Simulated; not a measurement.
# LiY2Ge2: a trial structure relaxed

The task: take a trial cell of LiY2Ge2 to zero force and stress.

Computed with an electronic-structure code (DFT PBE, scalar-relativistic, plane waves, PAW, unless a step's input says otherwise).

## 1. The system as given

It takes space group P6/mmm (No. 191, hexagonal). The conventional cell has a = 4.433 Å, b = 4.433 Å, c = 6.301 Å, α = 90.00°, β = 90.00°, γ = 120.00°. Li (site symmetry 6/mmm) has 2 Ge at 2.21 Å as nearest neighbours. Around Y (site symmetry -6m2) lie 3 Y at 2.56 Å and 3 Li at 2.56 Å. Ge (site symmetry 6mm) has 1 Ge at 1.88 Å as nearest neighbours.

As a file:

```
CELL_PARAMETERS angstrom
4.43315 0.00000 0.00000
-2.21657 3.83922 0.00000
0.00000 0.00000 6.30074
ATOMIC_POSITIONS crystal
Li 0.00000 0.00000 0.50000
Y 0.33333 0.66667 0.50000
Y 0.66667 0.33333 0.50000
Ge 0.00000 0.00000 0.14933
Ge 0.00000 0.00000 0.85067
```

Recipe of the guess: random cell by space group and Wyckoff sites (P6/mmm, No. 191). The dimensions are guesses.

## 2. The guess as it stands, on a coarse mesh

input.yaml reads:

```yaml
crystal:
  lattice:
    - [4.43314569, 0.0, 0.0]
    - [-2.21657285, 3.83921679, 0.0]
    - [0.0, 0.0, 6.30074376]
  atoms:
    - { symbol: Li, position: [0.0, 0.0, 0.5] }
    - { symbol: "Y", position: [0.33333333, 0.66666667, 0.5] }
    - { symbol: "Y", position: [0.66666667, 0.33333333, 0.5] }
    - { symbol: Ge, position: [0.0, 0.0, 0.14933101] }
    - { symbol: Ge, position: [0.0, 0.0, 0.85066899] }
basis:
  ecutwfc: 420
kpoints:
  mp_grid: { grid: [6, 6, 4] }
hamiltonian:
  xc: pbe
scf:
  occupations: { method: gaussian, width: 0.1 }
  lower_state_search: "off"
output:
  forces: true
  stress: true
  eigenvalues: true
```

Run with:

```bash
$ dft run input.yaml --threads 1 --pin off --max-ram 2048MiB --backend cpu --events-out ev --progress --plain --runs-dir out
```

Log, shortened:

```text
Warning: RAYON_NUM_THREADS=1 ignored (pool sized by the plan → 1); use --threads N
[...]
Pseudopotentials: kind: paw
Pseudopotential: Li, paw, valence charge 3, recommended cutoff 420 eV (normal), Li.paw
Pseudopotential: Y, paw, valence charge 11, recommended cutoff 420 eV (normal), Y.paw
Pseudopotential: Ge, paw, valence charge 14, recommended cutoff 420 eV (normal), Ge.paw
Functional definition: PBE
[...]
Crystal: 5 atoms, lattice volume = 107.237 Å³
Basis set: ecut = 420 eV, 2115 PW (Γ), exchange–correlation on 60×60×90 points (8 copies of the dense FFT grid, shifted against one another)
Bands: 32, of which v1, the nominal top of the filled ones, is band 27 counted from 1 (26 counted from 0)
Symmetry: 24 space group operations
Space group: P6/mmm (ITA 191), of the structure as read, at distance tolerance 4.8e-5 Å
k-points: 21 of 144
[...]
SCF iter   1: F=—  HF=-16484.523703 eV  |F-HF|=—  |Δ(HF+E_count)|=         —  Δρ=6.18e-3  dr2=1.37e-1  ethr=1.77e-3  ⟨swp⟩=6.1  Hψ=2890  notcnv=0
[...]
SCF iter   8: F=-16484.507302 eV  HF=-16484.507302 eV  |F-HF|=3.03e-9  |Δ(HF+E_count)|=   1.54e-7  Δρ=5.18e-6  dr2=3.68e-8  ethr=1.89e-10  ⟨swp⟩=6.4  Hψ=2833  notcnv=0
[...]
SCF converged after 8 iterations
Free energy (F): -16484.507302 eV
[...]
E sigma→0 (E₀):  -16484.497834 eV
Entropy (-TS):   -0.018936 eV (-3.787 meV/atom)
Fermi energy:    9.368826 eV
[...]
--- Forces (eV/Å), atoms counted from 1 ---
  atom   1  Li    -0.00000000    -0.00000000     0.00000000
  atom   2  Y     -0.00000000    -0.00000000     0.00000000
  atom   3  Y      0.00000000     0.00000000     0.00000000
  atom   4  Ge     0.00000000     0.00000000    13.46029629
  atom   5  Ge     0.00000000     0.00000000   -13.46029629
[...]
--- Stress (GPa, compression-positive) ---
       22.450824       0.000000       0.000000
        0.000000      22.450824       0.000000
        0.000000       0.000000      27.135167
  P = ⅓ Tr σ = 24.0123 GPa (240.123 kbar)
--- Band table (eV; the first three rows and the last of 21) ---
[...]
```

It took 5.3 s on 1 thread of Arm Neoverse V1, shared host; peak memory 0.38 GiB.

Read-out: pressure 24.0 GPa, largest force 13.46 eV/Å, gap on this mesh none (metal). A guess like this is first relaxed loosely on the coarse mesh.

## 3. Rough relaxation on the coarse mesh

input.yaml: that of step 2 with these lines changed.

```diff
@@ -24 +24,6 @@
   eigenvalues: true
+relax:
+  adjacent_minimum: "off"
+  f_tol: 0.04
+  max_steps: 70
+  cell: { stress_tol: 0.4 }
```

Run with:

```bash
$ dft run input.yaml --threads 1 --pin off --max-ram 2048MiB --backend cpu --events-out ev --progress --plain --runs-dir out
```

Log:

```text
Warning: RAYON_NUM_THREADS=1 ignored (pool sized by the plan → 1); use --threads N
Engine: dft, aarch64-unknown-linux-gnu
[... 5 set-up lines as earlier in the session ...]
  parameter kappa = 0.804
  parameter beta = 0.06672455060314922
  exchange = pbe_x(kappa = kappa, mu = beta*pi^2/3)
  correlation = pbe_c(beta = beta)
Crystal: 5 atoms, lattice volume = 107.237 Å³
Basis set: ecut = 420 eV, 2115 PW (Γ), exchange–correlation on 60×60×90 points (8 copies of the dense FFT grid, shifted against one another)
Bands: 32, of which v1, the nominal top of the filled ones, is band 27 counted from 1 (26 counted from 0)
[... 2 set-up lines as earlier in the session ...]
k-points: 21 of 144
Non-local potential: Li, projectors of the file, l = 0: 3, l = 1: 2, l = 2: 1
Non-local potential: Y, projectors of the file, l = 0: 3, l = 1: 2, l = 2: 2, l = 3: 1
Non-local potential: Ge, projectors of the file, l = 0: 2, l = 1: 2, l = 2: 3, l = 3: 1
PAW form: soft (Blöchl's): semilocal exchange-correlation on the pseudo side does not see the compensation charge
PAW one-centre angular grid: Li, 110 points (default); XC on 64 Gauss nodes
PAW one-centre angular grid: Y, 590 points (default); XC on 64 Gauss nodes
PAW one-centre angular grid: Ge, 590 points (default); XC on 64 Gauss nodes
Initial density: superposition of atomic densities (neutral atoms: chi_scale 0, normalization atom), corrected by the library's trained network
Initial wavefunctions: pseudopotential atomic-orbital guess
Functional: x = pbe(κ = 0.804, μ = 0.2195149727645171), c = pbe(β = 0.06672455060314922)
SCF iter   1: F=—  HF=-16484.523699 eV  |F-HF|=—  |Δ(HF+E_count)|=         —  Δρ=6.18e-3  dr2=1.37e-1  ethr=1.77e-3  ⟨swp⟩=6.1  Hψ=2890  notcnv=0
preconditioner: auto → LDOS  [metal: Δε(μ)=0.063 eV  Ē_g=5.395 eV  σ=0.100 eV  W_gap=0.33  n_scr=22 (ndim 8)  ℏωp=13.9 eV  f_vac=0.050  D(μ)=3.92/eV (n_scr^D=22)  β→1.0]
SCF iter   2: F=—  HF=-16484.506452 eV  |F-HF|=—  |Δ(HF+E_count)|=   1.72e-2  Δρ=2.38e-3  dr2=5.07e-3  ethr=2.58e-4  ⟨swp⟩=1.8  Hψ=886  notcnv=0  defer=8
SCF iter   3: F=—  HF=-16484.507367 eV  |F-HF|=—  |Δ(HF+E_count)|=   9.15e-4  Δρ=8.56e-4  dr2=1.33e-3  ethr=9.56e-6  ⟨swp⟩=2.0  Hψ=1195  notcnv=0  defer=8
SCF iter   4: F=—  HF=-16484.507386 eV  |F-HF|=—  |Δ(HF+E_count)|=   1.90e-5  Δρ=3.74e-4  dr2=3.22e-4  ethr=2.50e-6  ⟨swp⟩=2.7  Hψ=1161  notcnv=0  defer=8
SCF iter   5: F=—  HF=-16484.507364 eV  |F-HF|=—  |Δ(HF+E_count)|=   2.21e-5  Δρ=1.18e-4  dr2=1.61e-5  ethr=6.07e-7  ⟨swp⟩=2.1  Hψ=826  notcnv=0  defer=8
SCF iter   6: F=—  HF=-16484.507303 eV  |F-HF|=—  |Δ(HF+E_count)|=   6.11e-5  Δρ=4.03e-5  dr2=2.41e-6  ethr=3.03e-8  ⟨swp⟩=2.0  Hψ=1146  notcnv=0  defer=8
SCF iter   7: F=—  HF=-16484.507302 eV  |F-HF|=—  |Δ(HF+E_count)|=   5.08e-7  Δρ=1.74e-5  dr2=5.12e-7  ethr=4.56e-9  ⟨swp⟩=2.0  Hψ=1155  notcnv=0  defer=8
SCF iter   8: F=-16484.507302 eV  HF=-16484.507302 eV  |F-HF|=3.01e-9  |Δ(HF+E_count)|=   1.55e-7  Δρ=5.18e-6  dr2=3.68e-8  ethr=1.89e-10  ⟨swp⟩=6.4  Hψ=2830  notcnv=0
SCF 1 converged in 8 iterations: F = -16484.507302 eV  dr2 = 3.68e-8
relax step   1: F+E_penalty+E_count = -16484.50730205 eV  Δ(F+E_penalty+E_count) = +0.000e0 eV  max|allowed force component| = 1.346e1 eV/Å  Δτ_max = 0.0000 Å  P = +24.012 GPa  Ω = 107.237 Å³  (8 SCF iters, dr2 threshold 1.00e-7 eV, accepted)
Crystal: 5 atoms, lattice volume = 119.295 Å³
Basis set: ecut = 420 eV, 2307 PW (Γ), exchange–correlation on 60×60×90 points (8 copies of the dense FFT grid, shifted against one another)
Initial density: handed on by an earlier stage of this run
Initial wavefunctions: those handed on with the density
SCF iter   1: F=—  HF=-16488.257548 eV  |F-HF|=—  |Δ(HF+E_count)|=         —  Δρ=1.98e-2  dr2=2.22e0  ethr=3.10e-3  ⟨swp⟩=7.1  Hψ=2558  notcnv=0
preconditioner: auto → LDOS  [metal: Δε(μ)=0.093 eV  Ē_g=5.284 eV  σ=0.100 eV  W_gap=0.45  n_scr=22 (ndim 8)  ℏωp=13.2 eV  f_vac=0.095  D(μ)=3.65/eV (n_scr^D=22)  β→1.0]
SCF iter   2: F=—  HF=-16487.932006 eV  |F-HF|=—  |Δ(HF+E_count)|=   3.26e-1  Δρ=9.22e-3  dr2=1.31e-1  ethr=3.10e-3  ⟨swp⟩=2.5  Hψ=1042  notcnv=0  defer=17
SCF iter   3: F=—  HF=-16487.930665 eV  |F-HF|=—  |Δ(HF+E_count)|=   1.34e-3  Δρ=2.82e-3  dr2=2.23e-2  ethr=2.48e-4  ⟨swp⟩=2.9  Hψ=1222  notcnv=0  defer=17
SCF iter   4: F=—  HF=-16487.931202 eV  |F-HF|=—  |Δ(HF+E_count)|=   5.37e-4  Δρ=1.33e-3  dr2=1.96e-3  ethr=4.20e-5  ⟨swp⟩=2.0  Hψ=1139  notcnv=0  defer=17
SCF iter   5: F=—  HF=-16487.930595 eV  |F-HF|=—  |Δ(HF+E_count)|=   6.07e-4  Δρ=5.32e-4  dr2=2.15e-4  ethr=3.70e-6  ⟨swp⟩=2.0  Hψ=1148  notcnv=0  defer=17
SCF iter   6: F=—  HF=-16487.930641 eV  |F-HF|=—  |Δ(HF+E_count)|=   4.64e-5  Δρ=1.97e-4  dr2=1.70e-5  ethr=4.06e-7  ⟨swp⟩=2.0  Hψ=1166  notcnv=0  defer=17
SCF iter   7: F=—  HF=-16487.930679 eV  |F-HF|=—  |Δ(HF+E_count)|=   3.80e-5  Δρ=6.99e-5  dr2=3.38e-6  ethr=3.20e-8  ⟨swp⟩=2.4  Hψ=1222  notcnv=0  defer=17
SCF iter   8: F=-16487.930683 eV  HF=-16487.930683 eV  |F-HF|=3.67e-7  |Δ(HF+E_count)|=   3.50e-6  Δρ=2.11e-5  dr2=2.88e-7  ethr=9.43e-10  ⟨swp⟩=7.7  Hψ=3144  notcnv=0
SCF 2 converged in 8 iterations: F = -16487.930683 eV  dr2 = 2.88e-7
relax step   2: F+E_penalty+E_count = -16487.93068297 eV  Δ(F+E_penalty+E_count) = -3.423e0 eV  max|allowed force component| = 2.168e0 eV/Å  Δτ_max = 0.1575 Å  P = +9.832 GPa  Ω = 119.295 Å³  energy of the carried Pulay correction = -1.242e-3 eV  (8 SCF iters, dr2 threshold 5.00e-7 eV, accepted)
Crystal: 5 atoms, lattice volume = 130.985 Å³
Basis set: ecut = 420 eV, 2571 PW (Γ), exchange–correlation on 60×60×90 points (8 copies of the dense FFT grid, shifted against one another)
SCF iter   1: F=—  HF=-16488.919996 eV  |F-HF|=—  |Δ(HF+E_count)|=         —  Δρ=1.41e-2  dr2=1.66e0  ethr=3.10e-3  ⟨swp⟩=7.0  Hψ=2684  notcnv=0
preconditioner: auto → LDOS  [insulator: Δε(μ)=0.152 eV  Ē_g=5.013 eV  σ=0.100 eV  W_gap=0.71  n_scr=22 (ndim 8)  ℏωp=12.6 eV  f_vac=0.107  D(μ)=3.00/eV (n_scr^D=22)  ε∞_Penn≈7.3  β→1.0]
SCF iter   2: F=—  HF=-16488.707103 eV  |F-HF|=—  |Δ(HF+E_count)|=   2.13e-1  Δρ=7.71e-3  dr2=3.28e-1  ethr=3.10e-3  ⟨swp⟩=2.5  Hψ=1053  notcnv=0  defer=15
SCF iter   3: F=—  HF=-16488.664893 eV  |F-HF|=—  |Δ(HF+E_count)|=   4.22e-2  Δρ=1.43e-3  dr2=5.91e-3  ethr=6.18e-4  ⟨swp⟩=2.2  Hψ=892  notcnv=0  defer=16
SCF iter   4: F=—  HF=-16488.665388 eV  |F-HF|=—  |Δ(HF+E_count)|=   4.95e-4  Δρ=6.94e-4  dr2=6.00e-4  ethr=1.11e-5  ⟨swp⟩=2.0  Hψ=1190  notcnv=0  defer=14
SCF iter   5: F=—  HF=-16488.665299 eV  |F-HF|=—  |Δ(HF+E_count)|=   8.92e-5  Δρ=2.87e-4  dr2=5.08e-5  ethr=1.13e-6  ⟨swp⟩=2.0  Hψ=1190  notcnv=0  defer=14
SCF iter   6: F=—  HF=-16488.665431 eV  |F-HF|=—  |Δ(HF+E_count)|=   1.32e-4  Δρ=1.35e-4  dr2=9.85e-6  ethr=9.58e-8  ⟨swp⟩=2.0  Hψ=1173  notcnv=0  defer=14
SCF iter   7: F=—  HF=-16488.665451 eV  |F-HF|=—  |Δ(HF+E_count)|=   2.03e-5  Δρ=4.97e-5  dr2=2.20e-6  ethr=1.86e-8  ⟨swp⟩=2.0  Hψ=1154  notcnv=0  defer=14
SCF iter   8: F=-16488.665454 eV  HF=-16488.665453 eV  |F-HF|=1.81e-7  |Δ(HF+E_count)|=   2.71e-6  Δρ=1.40e-5  dr2=1.87e-7  ethr=9.43e-10  ⟨swp⟩=8.8  Hψ=2960  notcnv=0
SCF 3 converged in 8 iterations: F = -16488.665454 eV  dr2 = 1.87e-7
relax step   3: F+E_penalty+E_count = -16488.66545365 eV  Δ(F+E_penalty+E_count) = -7.348e-1 eV  max|allowed force component| = 1.157e0 eV/Å  Δτ_max = 0.0255 Å  P = +4.984 GPa  Ω = 130.985 Å³  energy of the carried Pulay correction = -2.326e-3 eV  (8 SCF iters, dr2 threshold 5.00e-7 eV, accepted)
[... 13 lines left out ...]
relax step   4: F+E_penalty+E_count = -16488.95158907 eV  Δ(F+E_penalty+E_count) = -2.861e-1 eV  max|allowed force component| = 2.094e-1 eV/Å  Δτ_max = 0.0250 Å  P = +1.069 GPa  Ω = 143.998 Å³  energy of the carried Pulay correction = -3.417e-3 eV  (8 SCF iters, dr2 threshold 5.00e-7 eV, accepted)
[... 11 lines left out ...]
relax step   5: F+E_penalty+E_count = -16488.96451039 eV  Δ(F+E_penalty+E_count) = -1.292e-2 eV  max|allowed force component| = 7.360e-2 eV/Å  Δτ_max = 0.0037 Å  P = +0.243 GPa  Ω = 147.138 Å³  energy of the carried Pulay correction = -3.664e-3 eV  (6 SCF iters, dr2 threshold 5.00e-7 eV, accepted)
[... 10 lines left out ...]
relax step   6: F+E_penalty+E_count = -16488.96700906 eV  Δ(F+E_penalty+E_count) = -2.499e-3 eV  max|allowed force component| = 1.534e-2 eV/Å  Δτ_max = 0.0028 Å  P = +0.001 GPa  Ω = 147.923 Å³  energy of the carried Pulay correction = -3.724e-3 eV  (5 SCF iters, dr2 threshold 5.00e-7 eV, accepted)
[... 13 lines left out ...]
relax step   7: F+E_penalty+E_count = -16489.02191190 eV  Δ(F+E_penalty+E_count) = -5.490e-2 eV  max|allowed force component| = 1.432e-2 eV/Å  Δτ_max = 0.0000 Å  P = +0.683 GPa  Ω = 147.923 Å³  stress off target by 9.00e-1 GPa  SCF on the basis re-selected at this cell (its energy is not comparable with the rows above)  (8 SCF iters)
[... 12 lines left out ...]
relax step   8: F+E_penalty+E_count = -16489.03143389 eV  Δ(F+E_penalty+E_count) = -9.522e-3 eV  max|allowed force component| = 1.063e-2 eV/Å  Δτ_max = 0.0016 Å  P = +0.167 GPa  Ω = 151.025 Å³  energy of the carried Pulay correction = -2.026e-4 eV  (6 SCF iters, dr2 threshold 5.00e-7 eV, accepted)
iter 1 solved again at ethr=9.20e-8 eV; its pass at ethr=3.10e-3 eV (dr2=4.88e-5 eV) is discarded
SCF iter   1: F=—  HF=-16489.017663 eV  |F-HF|=—  |Δ(HF+E_count)|=         —  Δρ=4.63e-4  dr2=4.58e-5  ethr=9.20e-8  ⟨swp⟩=3.9  Hψ=4566  notcnv=0
preconditioner: auto → LDOS  [metal: Δε(μ)=0.018 eV  Ē_g=4.416 eV  σ=0.100 eV  W_gap=0.10  n_scr=22 (ndim 8)  ℏωp=11.7 eV  f_vac=0.125  D(μ)=4.48/eV (n_scr^D=22)  β→1.0]
SCF iter   2: F=—  HF=-16489.031608 eV  |F-HF|=—  |Δ(HF+E_count)|=   1.39e-2  Δρ=6.64e-5  dr2=4.86e-5  ethr=8.64e-8  ⟨swp⟩=3.0  Hψ=912  notcnv=0
SCF iter   3: F=—  HF=-16489.031605 eV  |F-HF|=—  |Δ(HF+E_count)|=   2.69e-6  Δρ=2.77e-5  dr2=5.91e-6  ethr=8.64e-8  ⟨swp⟩=2.0  Hψ=802  notcnv=0
SCF iter   4: F=—  HF=-16489.031608 eV  |F-HF|=—  |Δ(HF+E_count)|=   3.02e-6  Δρ=1.72e-5  dr2=2.87e-6  ethr=1.11e-8  ⟨swp⟩=2.0  Hψ=798  notcnv=0
SCF iter   5: F=—  HF=-16489.031608 eV  |F-HF|=—  |Δ(HF+E_count)|=   3.18e-7  Δρ=4.68e-6  dr2=4.98e-8  ethr=5.41e-9  ⟨swp⟩=2.0  Hψ=829  notcnv=0
SCF iter   6: F=—  HF=-16489.031608 eV  |F-HF|=—  |Δ(HF+E_count)|=   3.70e-9  Δρ=1.87e-6  dr2=5.05e-9  ethr=9.40e-11  ⟨swp⟩=2.0  Hψ=1167  notcnv=0
SCF iter   7: F=-16489.031608 eV  HF=-16489.031608 eV  |F-HF|=3.24e-10  |Δ(HF+E_count)|=   1.55e-9  Δρ=4.25e-7  dr2=2.57e-10  ethr=6.04e-12  ⟨swp⟩=5.0  Hψ=2143  notcnv=0
SCF 9 converged in 7 iterations: F = -16489.031608 eV  dr2 = 2.57e-10
relax step   9: F+E_penalty+E_count = -16489.03160785 eV  Δ(F+E_penalty+E_count) = -1.740e-4 eV  max|allowed force component| = 1.062e-2 eV/Å  Δτ_max = 0.0000 Å  P = +0.164 GPa  Ω = 151.025 Å³  stress off target by 2.21e-1 GPa  SCF on the basis re-selected at this cell (its energy is not comparable with the rows above)  (7 SCF iters)
basis re-selected at this cell: Δ(F+E_penalty+E_count) = -1.740e-4 eV, ΔP = -0.003 GPa vs the last step (what re-selecting the basis moved, of the pressure what is left beyond the Pulay correction that the steps carried, after the strain that the cell walked since its last selection, with what the two solves' SCF thresholds leave and, on support functions, any second-order correction that the steps lacked; it is no measure of the basis error at this ecutwfc). This SCF's stress stands 2.21e-1 GPa from its target on what of the cell is left free (relax.cell.stress_tol is 4.00e-1 GPa) and its largest allowed force component is 1.06e-2 eV/Å (relax.f_tol is 4.00e-2 eV/Å): within both
SCF converged after 7 iterations
Free energy (F): -16489.031608 eV
Harris-Foulkes:  -16489.031608 eV  (|F-HF|=3.24e-10)
Internal energy: -16489.009234 eV  (E = F + TS)
E sigma→0 (E₀):  -16489.020421 eV
Entropy (-TS):   -0.022374 eV (-4.475 meV/atom)
Fermi energy:    5.923587 eV
--- Per-component energies (eV) ---
  E_band       = -756.213253
  E_kinetic    = 855.608655
  E_local      = -7479.855214  (includes V_loc(G=0)·N_el)
  E_nonlocal   = 902.011979
  E_hartree    = 3122.311715
  E_xc         = -506.739013
  E_vxc        = -538.723470  (∫ρ·V_xc dr)
  E_paw        = -9708.849492  (= ΣΔE_a)
  E_vpaw       = -739.879037  (= ΣTr[D̂ρ^β])
  E_aug_tail   = 0.000671  (compensation charges beyond the density's cutoff)
  E_ewald      = -3673.498533
  E_smearing   = -0.022374  (= −TS)
  E_closure    = -0.000000  (closes the sum)
  Σ components = -16489.031608   (vs F -16489.031608, Δ=0.00e0)
--- Forces (eV/Å), atoms counted from 1 ---
  atom   1  Li    -0.00000000     0.00000000     0.00000000
  atom   2  Y      0.00000000     0.00000000    -0.00000000
  atom   3  Y      0.00000000    -0.00000000     0.00000000
  atom   4  Ge     0.00000000    -0.00000000     0.01061825
  atom   5  Ge     0.00000000     0.00000000    -0.01061825
  max |Σ_I F_I| component: 3.70e-17 eV/Å
--- Stress (GPa, compression-positive) ---
        0.221388      -0.000000       0.000000
       -0.000000       0.221388      -0.000000
        0.000000      -0.000000       0.050631
  P = ⅓ Tr σ = 0.1645 GPa (1.645 kbar)
--- Band table (eV; the first three rows and the last of 21) ---
  k-point 0: bands = ["-39.4154", "-37.2335", "-36.9691", "-18.4344", "-18.3079", "-18.3079", "-18.2420", "-18.2420", "-18.2277", "-18.2277", "-18.1987", "-18.1987", "-18.1651", "-17.6199", "-17.6199", "-17.2618", "-16.9939", "-16.6998", "-16.6998", "-3.1967", "-0.5344", "2.3659", "4.3326", "4.3326", "6.5185", "6.5236", "6.5236", "6.8242", "6.8242", "7.4593", "7.5346", "7.5346"]
  k-point 1: bands = ["-39.4154", "-37.2335", "-36.9691", "-18.4388", "-18.3073", "-18.3073", "-18.2415", "-18.2415", "-18.2282", "-18.2282", "-18.1994", "-18.1994", "-18.1607", "-17.6199", "-17.6199", "-17.2619", "-16.9939", "-16.6998", "-16.6998", "-3.1520", "-0.7669", "3.0025", "4.4941", "4.4941", "6.0474", "6.0474", "6.1637", "6.4846", "6.4846", "7.0357", "7.5492", "7.5492"]
  k-point 2: bands = ["-39.4154", "-37.2335", "-36.9691", "-18.4430", "-18.3066", "-18.3066", "-18.2410", "-18.2410", "-18.2287", "-18.2287", "-18.2001", "-18.2001", "-18.1564", "-17.6199", "-17.6199", "-17.2621", "-16.9939", "-16.6997", "-16.6997", "-3.1032", "-0.9678", "4.1686", "4.7854", "4.7854", "4.8363", "5.4422", "5.4422", "6.4478", "6.4478", "7.3592", "7.5622", "7.5622"]
  k-point 20: bands = ["-39.4146", "-37.1036", "-37.1036", "-18.4429", "-18.3069", "-18.3069", "-18.2411", "-18.2411", "-18.2277", "-18.2277", "-18.2002", "-18.2002", "-18.1563", "-17.7488", "-17.1668", "-17.1668", "-17.1280", "-17.1280", "-16.5515", "-3.0055", "-0.4770", "3.8235", "4.2507", "4.2507", "4.3383", "4.3383", "5.3858", "6.6522", "6.6522", "7.3210", "7.9788", "7.9788"]
--- Relaxed structure (7 steps of the walk, 7 accepted, 2 SCFs on fresh bases) ---
  F+E_penalty+E_count = -16489.03160785 eV   max|allowed force component| = 1.062e-2 eV/Å   (the final SCF, on the basis selected at the relaxed cell)
  cell:  # Å, volume = 151.0251 Å³
    - [5.163140159076656, 3.36210522068304e-9, 0.0]
    - [-2.5815700824499963, 4.47141053937896, 0.0]
    - [0.0, 0.0, 6.5417019426643135]
  atoms:
    - { symbol: Li, position: [-5.637552261566435e-34, -1.715281458996109e-34, 0.5] }
    - { symbol: Y, position: [0.33333333333333326, 0.6666666666666665, 0.5] }
    - { symbol: Y, position: [0.6666666666666666, 0.33333333333333326, 0.5] }
    - { symbol: Ge, position: [-6.697649534911736e-34, 3.8296513751863272e-34, 0.1831210096664113] }
    - { symbol: Ge, position: [-2.2125633206929536e-34, 3.5317987190406766e-34, 0.8168789903335886] }
```

Wall time 55 s (1 thread of Arm Neoverse V1, shared host); peak memory 0.44 GiB.

The steps of the relaxation:

| step | energy from step 1 (eV/cell) | largest force component (eV/Å) | pressure (GPa) | volume (Å³) |
| --- | --- | --- | --- | --- |
| 1 | 0.0000 | 13.4603 | 24.01 | 107.24 |
| 2 | -3.4234 | 2.1680 | 9.83 | 119.30 |
| 3 | -4.1582 | 1.1573 | 4.98 | 130.99 |
| 4 | -4.4443 | 0.2094 | 1.07 | 144.00 |
| 5 | -4.4572 | 0.0736 | 0.24 | 147.14 |
| 6 | -4.4597 | 0.0153 | 0.00 | 147.92 |
| 7 | -4.5146 | 0.0143 | 0.68 | 147.92 |
| 8 | -4.5241 | 0.0106 | 0.17 | 151.03 |
| 9 | -4.5243 | 0.0106 | 0.16 | 151.03 |

Step 1 is the start. Steps 7, 9 each repeat the geometry before them on a plane-wave basis chosen anew, so the energy can jump there without any move.

|  | before | after | change |
| --- | --- | --- | --- |
| a (Å) | 4.433 | 5.163 | +16.5 % |
| b (Å) | 4.433 | 5.163 | +16.5 % |
| c (Å) | 6.301 | 6.542 | +3.8 % |
| volume (Å³/atom) | 21.45 | 30.21 | +40.8 % |
| shortest distance (Å) | 1.882 | 2.073 | +10.2 % |
| space group (0.01 Å) | P6/mmm | P6/mmm | same |

Forces and stress were held to the start's 24 operations: a distortion of lower symmetry was not tested.

[end of part 1 of 2]
